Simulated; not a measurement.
# Sc6Te2Rh: a Te atom hops into a vacancy

One Te atom is taken out of a 1×1×2 supercell of Sc6Te2Rh. How high is the barrier for its neighbour Te16, 3.79 Å away, to move into the hole? The program relaxes both ends, then the band.

Method: DFT PBE, plane waves, PAW, scalar-relativistic, no spin polarisation.

**1. The starting structure**

The cell holds 17 atoms (Rh2Sc12Te3): a = 7.708 Å, b = 7.708 Å, c = 7.666 Å, α = 90.00°, β = 90.00°, γ = 60.00°.

The empty site lies at (0.00, 4.42, 7.67) Å, and Te16 starts at (-0.02, 4.44, 3.88) Å. All atoms were shaken by about 0.02 Å to break the symmetry.

The coordinates stand in the first input below.

**2. The band**

crystal.atoms is the first end and neb.final_atoms the second, which differs in Te16 alone.

Input file input.yaml:

```yaml
crystal:
  lattice:
    - [3.85415941, 6.67559992, 0.0]
    - [-3.854161, 6.67560084, 0.0]
    - [0.0, 0.0, 7.666176]
  atoms:
    - { symbol: Sc, position: [0.23818101, 0.76176472, -0.00057544] }
    - { symbol: Sc, position: [0.75509073, -3.452e-05, -0.0056201] }
    - { symbol: Sc, position: [-0.00160817, 0.23888781, 0.00025152] }
    - { symbol: Sc, position: [0.61170437, 0.38916106, 0.24573173] }
    - { symbol: Sc, position: [0.39585058, -0.00432144, 0.25195748] }
    - { symbol: Sc, position: [-0.00114986, 0.60821111, 0.24700969] }
    - { symbol: Rh, position: [0.00139743, 0.00210986, 0.25225526] }
    - { symbol: Te, position: [0.67003809, 0.66354976, 0.00290651] }
    - { symbol: Sc, position: [0.23886764, 0.7591083, 0.49804935] }
    - { symbol: Sc, position: [0.75741616, -0.00223901, 0.49967655] }
    - { symbol: Sc, position: [-0.00130429, 0.24168333, 0.50216071] }
    - { symbol: Sc, position: [0.60597549, 0.39372316, 0.74942267] }
    - { symbol: Sc, position: [0.38913949, 0.00109901, 0.74875832] }
    - { symbol: Sc, position: [0.00016577, 0.61177218, 0.74896686] }
    - { symbol: Rh, position: [-0.00021025, 0.00220167, 0.752166] }
    - { symbol: Te, position: [0.32980458, 0.33529945, 0.50629124] }
    - { symbol: Te, position: [0.66799121, 0.66577448, 0.50189989] }
kpoints:
  mp_grid: { grid: [2, 2, 2] }
magnetization:
  spin_polarized: false
scf:
  occupations: { method: cold, width: 0.15 }
hamiltonian:
  pseudopotentials: { kind: paw }
  xc: pbe
basis:
  ecutwfc: 420
neb:
  images: 3
  relax_end_points: true
  climbing: true
  f_tol: 0.05
  max_iterations: 40
  order_check: false
  final_atoms:
    - { symbol: Sc, position: [0.23818101, 0.76176472, -0.00057544] }
    - { symbol: Sc, position: [0.75509073, -3.452e-05, -0.0056201] }
    - { symbol: Sc, position: [-0.00160817, 0.23888781, 0.00025152] }
    - { symbol: Sc, position: [0.61170437, 0.38916106, 0.24573173] }
    - { symbol: Sc, position: [0.39585058, -0.00432144, 0.25195748] }
    - { symbol: Sc, position: [-0.00114986, 0.60821111, 0.24700969] }
    - { symbol: Rh, position: [0.00139743, 0.00210986, 0.25225526] }
    - { symbol: Te, position: [0.67003809, 0.66354976, 0.00290651] }
    - { symbol: Sc, position: [0.23886764, 0.7591083, 0.49804935] }
    - { symbol: Sc, position: [0.75741616, -0.00223901, 0.49967655] }
    - { symbol: Sc, position: [-0.00130429, 0.24168333, 0.50216071] }
    - { symbol: Sc, position: [0.60597549, 0.39372316, 0.74942267] }
    - { symbol: Sc, position: [0.38913949, 0.00109901, 0.74875832] }
    - { symbol: Sc, position: [0.00016577, 0.61177218, 0.74896686] }
    - { symbol: Rh, position: [-0.00021025, 0.00220167, 0.752166] }
    - { symbol: Te, position: [0.33127568, 0.33103663, 1.00032366] }
    - { symbol: Te, position: [0.66799121, 0.66577448, 0.50189989] }
```

Launch:

```
> dft run input.yaml --threads 4 --pin off --max-ram 8192MiB --backend cpu --events-out ev --progress --plain --runs-dir out
```

Output (excerpt; [...] marks lines left out):

```text
Warning: neb: disabling space-group detection — the band's intermediate images generally break the endpoint symmetry, so no spatial operation reduces the k-mesh or symmetrises the density, except that a semilocal band can use its path's symmetry ahead of convergence; time reversal is [...]
Warning: RAYON_NUM_THREADS=4 ignored (pool sized by the plan → 4); use --threads N
[...]
Pseudopotentials: kind: paw
Pseudopotential: Sc, paw, valence charge 11, recommended cutoff 420 eV (normal), Sc.paw
Pseudopotential: Rh, paw, valence charge 17, recommended cutoff 420 eV (normal), Rh.paw
Pseudopotential: Te, paw, valence charge 16, recommended cutoff 420 eV (normal), Te.paw
Functional definition: PBE
[...]
parallel-image band execution: 3 concurrent image workers
NEB image 0
Crystal: 17 atoms, lattice volume = 394.484 Å³
Basis set: ecut = 420 eV, 7723 PW (Γ), exchange–correlation on 108×108×108 points (8 copies of the dense FFT grid, shifted against one another)
Bands: 129, of which v1, the nominal top of the filled ones, is band 107 counted from 1 (106 counted from 0)
Symmetry: 1 space group operations
k-points: 8
[...]
SCF iter   1: F=—  HF=-59385.905333 eV  |F-HF|=—  |Δ(HF+E_count)|=         —  Δρ=4.30e-3  dr2=1.50e-1  ethr=1.77e-3  ⟨swp⟩=7.8  Hψ=3953  notcnv=0
[...]
NSCF: frozen V_eff on 8 k-points
NEB image 4
[...]
NSCF: frozen V_eff on 8 k-points
NEB end point (image 0): max|allowed force component| = 4.202e-1 eV/Å (the criterion of neb.relax_end_points is 1.000e-2)
NEB end point (image 4): max|allowed force component| = 3.212e-1 eV/Å (the criterion of neb.relax_end_points is 1.000e-2)
NEB image 0, for its relaxation
[...]
NEB image 0, for its relaxation
[...]
NEB image 0, for its relaxation
SCF iter   1: F=—  HF=-59385.983878 eV  |F-HF|=—  |Δ(HF+E_count)|=         —  Δρ=2.56e-3  dr2=8.89e-2  ethr=5.00e-4  ⟨swp⟩=5.0  Hψ=2321  notcnv=0  defer=51
[...]
```

**3. The output, continued**

Output, continued (excerpt; [...] marks lines left out):

```text
SCF iter   2: F=—  HF=-59385.972936 eV  |F-HF|=—  |Δ(HF+E_count)|=   1.09e-2  S|Δr|=    0.00e0  Δρ=1.41e-3  dr2=3.07e-2  ethr=4.16e-5  ⟨swp⟩=1.6  Hψ=1197  notcnv=0  defer=49
[...]
NEB image 0, for its relaxation
[...]
NEB image 0, for its relaxation
[...]
NEB image 0
[...]
NSCF: frozen V_eff on 8 k-points
NEB end point (image 0): relaxed in 35 SCF iterations, 0.085822 eV lower, largest move of an atom 0.096 Å; not tested for a saddle point
NEB image 4, for its relaxation
[...]
NEB image 4, for its relaxation
[...]
NEB image 4, for its relaxation
[...]
NEB image 4, for its relaxation
[...]
NEB image 4, for its relaxation
[...]
SCF iter   5: F=—  HF=-59385.969696 eV  |F-HF|=—  |Δ(HF+E_count)|=   2.06e-7  S|Δr|=    0.00e0  Δρ=4.67e-6  dr2=1.36e-7  ethr=8.07e-10  ⟨swp⟩=2.0  Hψ=1699  notcnv=0  defer=57
```

**4. The log goes on**

The log, continued (excerpt; [...] marks lines left out):

```text
SCF iter   6: F=-59385.969696 eV  HF=-59385.969696 eV  |F-HF|=1.31e-8  |Δ(HF+E_count)|=   1.97e-8  S|Δr|=    0.00e0  Δρ=2.11e-6  dr2=1.91e-8  ethr=4.67e-11  ⟨swp⟩=5.0  Hψ=3103  notcnv=0
[...]
NEB image 4
[...]
NSCF: frozen V_eff on 8 k-points
NEB end point (image 4): relaxed in 33 SCF iterations, 0.073986 eV lower, largest move of an atom 0.083 Å; not tested for a saddle point
NEB image 1
[...]
NEB image 2
[...]
NEB image 3
[...]
SCF iter   9: F=-59384.231841 eV  HF=-59384.231841 eV  |F-HF|=9.17e-9  |Δ(HF+E_count)|=   1.14e-9  S|Δr|=    0.00e0  Δρ=1.84e-6  dr2=1.87e-8  ethr=4.67e-11  ⟨swp⟩=4.5  Hψ=3088  notcnv=0
[...]
NEB iter   1: max|band force component| = 5.267e0 eV/Å  barrier→ = 4.3274 eV  barrier← = 4.3274 eV  Δτ_max = 0.2000 Å  (48 SCF iters)
[...]
    - { symbol: Rh, position: [-0.0005099391031616746, -5.7865525392426955e-5, 0.24993343420364186] }
    - { symbol: Te, position: [0.6661591007693463, 0.6666063804646318, 0.007108820676121392] }
    - { symbol: Sc, position: [0.24095826536814216, 0.7160374473892528, 0.5005466262074171] }
    - { symbol: Sc, position: [0.7156123056604382, 0.04236619268832198, 0.5005319445531617] }
    - { symbol: Sc, position: [0.041926567513254756, 0.24140076332914123, 0.5005329257574717] }
    - { symbol: Sc, position: [0.6682753933239232, 0.393375824840772, 0.7498973603168195] }
    - { symbol: Sc, position: [0.3929380450501313, -0.062273631764178106, 0.7498969925973756] }
    - { symbol: Sc, position: [-0.06272664419763763, 0.6687094924789276, 0.7498974231976154] }
    - { symbol: Rh, position: [-0.000503797441048967, -6.409568940305202e-5, 0.7498682528989243] }
    - { symbol: Te, position: [0.33281916515459525, 0.3332883307134859, 0.7498995017379351] }
    - { symbol: Te, position: [0.6661594006323952, 0.6666055437220508, 0.49268957760401416] }
```

Wall time 4 min (4 threads of Arm Neoverse V1, shared host); peak memory 2.4 GiB.

**5. What the band shows**

The 3 inner images lie between the fixed ends 0 and 4. Energy is taken from image 0, and the path length is the program's own coordinate along the band.

```tsv
image	path (Å)	energy (eV)	Te16 x y z (Å)	band force (eV/Å)
0	0.000	0.0000	0.00 4.45 3.83	-
1	1.114	0.7474	0.00 4.45 4.75	0.011
2*	2.228	1.0264	0.00 4.45 5.75	0.011
3	3.342	0.7471	0.00 4.45 6.75	0.011
4	4.456	0.0000	0.00 4.45 7.66	-
```

The star marks the climbing image.

image, energy (eV) and a bar:
```
        0      0.000 
        1      0.747 ######################
        2      1.026 ##############################
        3      0.747 ######################
        4      0.000
```

How the highest energy settled:

```tsv
iteration	highest image above image 0 (eV)	largest band force (eV/Å)
1	4.3274	5.267
2	2.0164	2.265
3	1.1637	0.620
4	1.0363	0.126
5	1.0272	0.065
6	1.0264	0.011
```

Positions of all images (Å):

```xyz
17
Lattice="3.854 6.676 0.000 -3.854 6.676 0.000 0.000 0.000 7.666" Properties=species:S:1:pos:R:3 pbc="T T T" image=0 dE=0.0000
Sc   -1.946    6.617   -0.002
Sc    2.849    5.046    0.002
Sc   -0.910    1.679    0.003
Sc    0.833    6.687    1.920
Sc    1.520    2.601    1.919
Sc   -2.361    4.052    1.920
Rh    0.001   -0.003    1.857
Te   -0.002    8.897    0.001
Sc   -2.019    6.678    3.836
Sc    2.938    5.079    3.833
Sc   -0.925    1.585    3.831
Sc    0.836    6.688    5.748
Sc    1.519    2.603    5.748
Sc   -2.362    4.051    5.747
Rh   -0.005   -0.002    5.811
Te   -0.002    4.447    3.834
Te   -0.002    8.897    3.833
17
Lattice="3.854 6.676 0.000 -3.854 6.676 0.000 0.000 0.000 7.666" Properties=species:S:1:pos:R:3 pbc="T T T" image=1 dE=0.7474
Sc   -1.882    6.489    0.001
Sc    2.707    5.054    0.001
Sc   -0.831    1.798    0.001
Sc    0.876    6.749    1.920
Sc    1.553    2.536    1.920
Sc   -2.434    4.056    1.920
Rh   -0.002   -0.003    1.887
Te   -0.002    8.897    0.066
Sc   -1.965    6.550    3.811
Sc    2.801    5.095    3.811
Sc   -0.842    1.696    3.811
Sc    0.964    6.978    5.768
Sc    1.707    2.345    5.768
Sc   -2.677    4.018    5.768
Rh   -0.002   -0.004    5.813
Te   -0.002    4.447    4.753
Te   -0.002    8.897    3.769
17
Lattice="3.854 6.676 0.000 -3.854 6.676 0.000 0.000 0.000 7.666" Properties=species:S:1:pos:R:3 pbc="T T T" image=2 dE=1.0264
Sc   -1.831    6.389   -0.006
Sc    2.595    5.060   -0.006
Sc   -0.769    1.891   -0.006
Sc    0.948    6.871    1.916
Sc    1.623    2.412    1.916
Sc   -2.576    4.057    1.916
Rh   -0.002   -0.004    1.916
Te   -0.002    8.897    0.054
Sc   -1.831    6.389    3.837
Sc    2.595    5.060    3.837
Sc   -0.769    1.891    3.837
Sc    1.060    7.087    5.749
Sc    1.754    2.207    5.749
Sc   -2.819    4.045    5.749
Rh   -0.002   -0.004    5.749
Te   -0.002    4.447    5.749
Te   -0.002    8.897    3.777
17
Lattice="3.854 6.676 0.000 -3.854 6.676 0.000 0.000 0.000 7.666" Properties=species:S:1:pos:R:3 pbc="T T T" image=3 dE=0.7471
Sc   -1.964    6.549    0.021
Sc    2.801    5.095    0.021
Sc   -0.841    1.695    0.021
Sc    0.876    6.748    1.911
Sc    1.553    2.535    1.911
Sc   -2.434    4.056    1.911
Rh   -0.001   -0.004    1.945
Te   -0.001    8.897    0.063
Sc   -1.881    6.489    3.830
Sc    2.707    5.053    3.830
Sc   -0.830    1.797    3.830
Sc    0.964    6.978    5.730
Sc    1.708    2.344    5.730
Sc   -2.677    4.017    5.730
Rh   -0.001   -0.004    5.685
Te   -0.001    4.446    6.745
Te   -0.001    8.897    3.766
17
Lattice="3.854 6.676 0.000 -3.854 6.676 0.000 0.000 0.000 7.666" Properties=species:S:1:pos:R:3 pbc="T T T" image=4 dE=0.0000
Sc   -2.019    6.676   -0.002
Sc    2.939    5.078   -0.002
Sc   -0.924    1.584   -0.002
Sc    0.836    6.687    1.912
Sc    1.521    2.601    1.912
Sc   -2.360    4.050    1.912
Rh   -0.001   -0.004    1.976
Te   -0.001    8.896   -0.002
Sc   -1.945    6.616    3.831
Sc    2.850    5.045    3.831
Sc   -0.908    1.678    3.831
Sc    0.836    6.687    5.750
Sc    1.522    2.601    5.750
Sc   -2.360    4.050    5.750
Rh   -0.001   -0.004    5.686
Te   -0.001    4.446    7.664
Te   -0.001    8.896    3.831
```

**6. Results**

| quantity | value |
| --- | --- |
| relaxation of the ends | 0.086 eV lower, moves up to 0.10 Å; 0.074 eV lower, moves up to 0.08 Å |
| barrier forwards | 1.026 eV |
| barrier backwards | 1.026 eV |
| second end relative to first | 0.000 eV |
| highest image | 2 of 0 to 4, climbing |
| band iterations | 6 |

What this shows: Along this path the system climbs 1.03 eV from the first end (40 kT at 300 K), which at an assumed attempt frequency of 10^13 s⁻¹ means a rate near 10^-4 s⁻¹. The ends differ by 1 meV at most. The input switches the test of curvatures off, so the top was not shown to be a first-order saddle. The cell of 17 atoms is small, so the barrier is not converged with size. The k-mesh is coarse for this cell.
